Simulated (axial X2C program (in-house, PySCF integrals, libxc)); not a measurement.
# A two-component session on AcH⁻: properties at the nuclei

Wanted for AcH⁻: properties at the nuclei, at the two-component level.

Program: an in-house X2C program for linear molecules on PySCF integrals. Level of theory: two-component X2C with atomic mean-field terms, Ac dyall-cv3z, H dyall-av3z. These are calculated values, not measurements.

## (1) Set-up

The input, task.json:

```json
{"zs": [89, 1], "q": -1, "bas": ["dyall-cv3z", "dyall-av3z"], "r0": 2.18, "levels": ["PBE0", "HF", "B3LYP", "TPSSh", "r2SCAN"], "nst": 2}
```

Keys: zs atomic numbers; q charge; bas basis sets; r0 starting distance in Å; levels methods (HF also brings MP2); nst determinants followed.

Run with:

```
python soeom.py task.json out
```

Nuclei are Gaussian, cores are contracted, and the Gaunt term is on.

## (2) Expectation values, lowest determinant

R = 2.214 Å. State: Ω = 1/2 (excess of +ω over −ω: ω = 1/2).

Output of the PBE0 run:

```text
two-component X2C + atomic mean field  PBE0
basis functions 228  fitting functions 1068  grid points 5065
iter        total energy     max residual
   1     -25732.017483233     1.11e+01
   2     -25732.833844665     1.22e-02
   3     -25732.833854215     1.25e-02
   4     -25732.840599590     1.75e-03
   5     -25732.840729436     3.86e-04
   6     -25732.840735731     1.84e-04
   7     -25732.840737702     6.42e-05
   8     -25732.840738835     4.49e-05
   9     -25732.840739625     1.92e-05
  10     -25732.840739842     9.15e-06
  11     -25732.840739898     7.89e-06
  12     -25732.840739952     5.14e-06
  13     -25732.840739978     2.45e-06
  14     -25732.840739983     8.27e-07
  15     -25732.840739984     2.06e-07
converged
one-electron -34998.11167666  Coulomb 9728.54512415  exact exchange -112.60054875  xc functional -344.84505692  nuclear repulsion 21.27225464  atomic mean-field constant -27.10083645
```

The highest occupied spinor is 60% Ac p, 38% Ac d.

| level | Eeff magnitude (GV/cm) | Ws magnitude Ac (kHz) | A∥/gI Ac (MHz) | qzz Ac (a.u.) | A∥/gI H (MHz) | qzz H (a.u.) |
| --- | --- | --- | --- | --- | --- | --- |
| PBE0 | 9.17 | 28.4 | 2190 | -5.59 | 1.08 | 0.04 |
| HF | 41 | 115 | 1330 | -7.63 | 0.402 | 0.05 |
| B3LYP | 6.13 | 18.6 | 1680 | -5.98 | 0.509 | 0.04 |
| TPSSh | 14.2 | 43.5 | 1850 | -5.43 | 1.19 | 0.04 |
| r2SCAN | 30.2 | 88.4 | 2370 | -5.66 | 2.34 | 0.04 |

Eeff is the effective electric field on the electron dipole moment in this Ω state and Ws the scalar–pseudoscalar constant (defined with the proton number Z and per Ω); A∥ is the parallel hyperfine constant, which follows by multiplying with the nuclear g factor gI = μI/(I μN); qzz is the electric field gradient, eQq0 = 234.96 MHz × Q/barn × qzz. The operators were transformed with the bare-nucleus X2C matrices.

## (3) Expectation values, a higher determinant

R = 2.214 Å. State: Ω = 3/2 (excess of +ω over −ω: ω = 3/2), 0.04 eV above the lowest in the PBE0 search for states (made at or near this distance, with looser thresholds).

Output of the PBE0 run:

```text
two-component X2C + atomic mean field  PBE0
basis functions 228  fitting functions 1068  grid points 5065
iter        total energy     max residual
   1     -25732.025309304     1.10e+01
   2     -25732.833286163     1.50e-02
   3     -25732.833055108     1.59e-02
   4     -25732.839293189     2.08e-03
   5     -25732.839393883     5.74e-04
   6     -25732.839401227     1.92e-04
   7     -25732.839402873     6.07e-05
   8     -25732.839403484     4.26e-05
   9     -25732.839404032     2.25e-05
  10     -25732.839404290     9.33e-06
  11     -25732.839404341     6.58e-06
  12     -25732.839404367     4.23e-06
  13     -25732.839404385     1.11e-06
  14     -25732.839404386     2.60e-07
converged
one-electron -35001.22427851  Coulomb 9731.70088902  exact exchange -112.60998562  xc functional -344.87744747  nuclear repulsion 21.27225464  atomic mean-field constant -27.10083645
```

The highest occupied spinor is 97% Ac d.

| level | Eeff magnitude (GV/cm) | Ws magnitude Ac (kHz) | A∥/gI Ac (MHz) | qzz Ac (a.u.) | A∥/gI H (MHz) | qzz H (a.u.) |
| --- | --- | --- | --- | --- | --- | --- |
| PBE0 | 32.8 | 32 | -308 | -4.90 | 0.883 | 0.04 |
| HF | 120 | 117 | -688 | -4.17 | -0.934 | 0.05 |
| B3LYP | 21.4 | 21.7 | -24.2 | -4.58 | 0.802 | 0.04 |
| TPSSh | 25.2 | 24.2 | -315 | -4.76 | 1.28 | 0.04 |
| r2SCAN | 28.2 | 27.1 | -1040 | -4.87 | 1.36 | 0.04 |

## (4) Results

| quantity | value |
| --- | --- |
| lowest determinant | Ω = 1/2 (excess of +ω over −ω: ω = 1/2) |
| Eeff magnitude (GV/cm), PBE0 | 9.17 |
| Ws magnitude Ac (kHz), PBE0 | 28.4 |
| A∥/gI Ac (MHz), PBE0 | 2190 |
| qzz Ac (a.u.), PBE0 | -5.59 |
| higher determinant | Ω = 3/2 (excess of +ω over −ω: ω = 3/2) |
| Eeff magnitude (GV/cm), PBE0, higher determinant | 32.8 |
| Ws magnitude Ac (kHz), PBE0, higher determinant | 32 |
| A∥/gI Ac (MHz), PBE0, higher determinant | -308 |
| qzz Ac (a.u.), PBE0, higher determinant | -4.90 |

In the first state, the effective field runs from 6.13 to 41 GV/cm over the mean-field levels, so the levels don't agree on it. The expectation values come from single determinants, which for open shells can mix terms of unlike spin or miss the lowest Ω, so a determinant need not be a state. Eeff is the effective electric field on the electron dipole moment in this Ω state and Ws the scalar–pseudoscalar constant (defined with the proton number Z and per Ω); A∥ is the parallel hyperfine constant, which follows by multiplying with the nuclear g factor gI = μI/(I μN); qzz is the electric field gradient, eQq0 = 234.96 MHz × Q/barn × qzz. The operators were transformed with the bare-nucleus X2C matrices. A second determinant lies within 0.1 eV of the first, so their order is not settled at this level.

Run times: of two timed runs behind this (inputs of 2 atoms), the shorter took 12 s of wall time and the longer 13 s, on one thread of Arm Neoverse N1. The hosts were shared with other jobs.
